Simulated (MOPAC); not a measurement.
Settings test, MOPAC on SnO

Simulated with MOPAC 23.2.5. This is a test of settings. The cell was built from a prototype and was relaxed with r2SCAN in plane waves (unnamed code). Not every such cell is a known phase. All runs are without spin polarisation.

The symmetry is P6_3mc (No. 186, hexagonal); a = 3.298 Å, c = 9.216 Å in the conventional setting, 21.71 Å³ an atom. Around Sn lie 3 O at 2.16 Å; around O lie 3 Sn at 2.16 Å.

The base run uses PM7 on a cluster of 36 atoms.

```
PM7 1SCF GRADIENTS AUX(PRECISION=6) THREADS=1
crystal as a cluster of 3x3x1 conventional cells

Sn -0.000000 1 1.904191 1 9.155197 1
Sn 1.649078 1 0.952096 1 4.547012 1
O -0.000000 1 1.904191 1 3.517312 1
O 1.649078 1 0.952096 1 8.125497 1
Sn -1.649078 1 4.760479 1 9.155197 1
Sn -0.000000 1 3.808383 1 4.547012 1
O -1.649078 1 4.760479 1 3.517312 1
O -0.000000 1 3.808383 1 8.125497 1
Sn -3.298156 1 7.616766 1 9.155197 1
Sn -1.649078 1 6.664670 1 4.547012 1
O -3.298156 1 7.616766 1 3.517312 1
O -1.649078 1 6.664670 1 8.125497 1
Sn 3.298156 1 1.904191 1 9.155197 1
Sn 4.947234 1 0.952096 1 4.547012 1
O 3.298156 1 1.904191 1 3.517312 1
O 4.947234 1 0.952096 1 8.125497 1
Sn 1.649078 1 4.760479 1 9.155197 1
Sn 3.298156 1 3.808383 1 4.547012 1
O 1.649078 1 4.760479 1 3.517312 1
O 3.298156 1 3.808383 1 8.125497 1
Sn -0.000000 1 7.616766 1 9.155197 1
Sn 1.649078 1 6.664670 1 4.547012 1
O -0.000000 1 7.616766 1 3.517312 1
O 1.649078 1 6.664670 1 8.125497 1
Sn 6.596313 1 1.904191 1 9.155197 1
Sn 8.245391 1 0.952096 1 4.547012 1
O 6.596313 1 1.904191 1 3.517312 1
O 8.245391 1 0.952096 1 8.125497 1
Sn 4.947234 1 4.760479 1 9.155197 1
Sn 6.596313 1 3.808383 1 4.547012 1
O 4.947234 1 4.760479 1 3.517312 1
O 6.596313 1 3.808383 1 8.125497 1
Sn 3.298156 1 7.616766 1 9.155197 1
Sn 4.947234 1 6.664670 1 4.547012 1
O 3.298156 1 7.616766 1 3.517312 1
O 4.947234 1 6.664670 1 8.125497 1
Tv 9.894469 1 0.000000 1 0.000000 1
Tv -4.947234 1 8.568862 1 0.000000 1
Tv 0.000000 1 0.000000 1 9.216370 1
```

Command: `mopac run.mop`. It took 1.9 s on 1 thread of Arm Neoverse N1 (shared host), peak memory 0.017 GiB.

It converged with a gap of 6.78 eV. MOPAC's gap is a Hartree-Fock orbital gap, usually far wider than a measured one, and its energy is the heat of formation.

Each further run moved one setting: method (Hamiltonian); CHARGE (charge of the cell); cluster (size of the cluster in conventional cells). Changes are from the base run, which isn't itself converged in every setting; energies of another Hamiltonian, functional, basis or charge aren't compared.

```tsv
setting	how it ended	gap change (eV)	energy change (meV/atom)	time (s)
method = AM1	converged	-0.46	–	1.8
method = RM1	refused	–	–	0.06
method = MNDOD	refused	–	–	0.06
method = MNDO	converged	2.08	–	1.8
CHARGE = 2 (poor on purpose)	refused	–	–	0.05
cluster = 1x1x1 (poor on purpose)	refused	–	–	0.06
cluster = 4x4x2	converged	-5.18	104.6	36
```

With method = RM1 nothing was computed: the Hamiltonian has no parameters for an element here. With method = MNDOD nothing was computed: the Hamiltonian has no parameters for an element here. With CHARGE = 2 nothing was computed: the program refuses a charged unit cell. With cluster = 1x1x1 nothing was computed: the program stopped at its input check.

The end of the log, shortened, for method = RM1:

```
    NO.       ATOM           X           Y           Z
  O: (RM1): G.B. ROCHA, R.O. FREIRE, A.M.SIMAS, J.J.P. STEWART, J. COMP. CHEM. 27, 1101 (2006)
 DATA ARE NOT AVAILABLE FOR ELEMENT NO. 50
          SOME ELEMENTS HAVE BEEN SPECIFIED FOR WHICH
          NO PARAMETERS ARE AVAILABLE.  CALCULATION STOPPED.
          Parameters for some elements are missing
           Empirical Formula: O18 Sn18  =    36 atoms
 *     Error and normal termination messages reported in this calculation     *
 * Parameters for some elements are missing                                   *
 * JOB ENDED NORMALLY                                                         *
 TOTAL JOB TIME:             0.01 SECONDS
 == MOPAC DONE ==
```

No spin-orbit coupling is included; it can move band edges with weight on the heavy atoms by tenths of an eV.
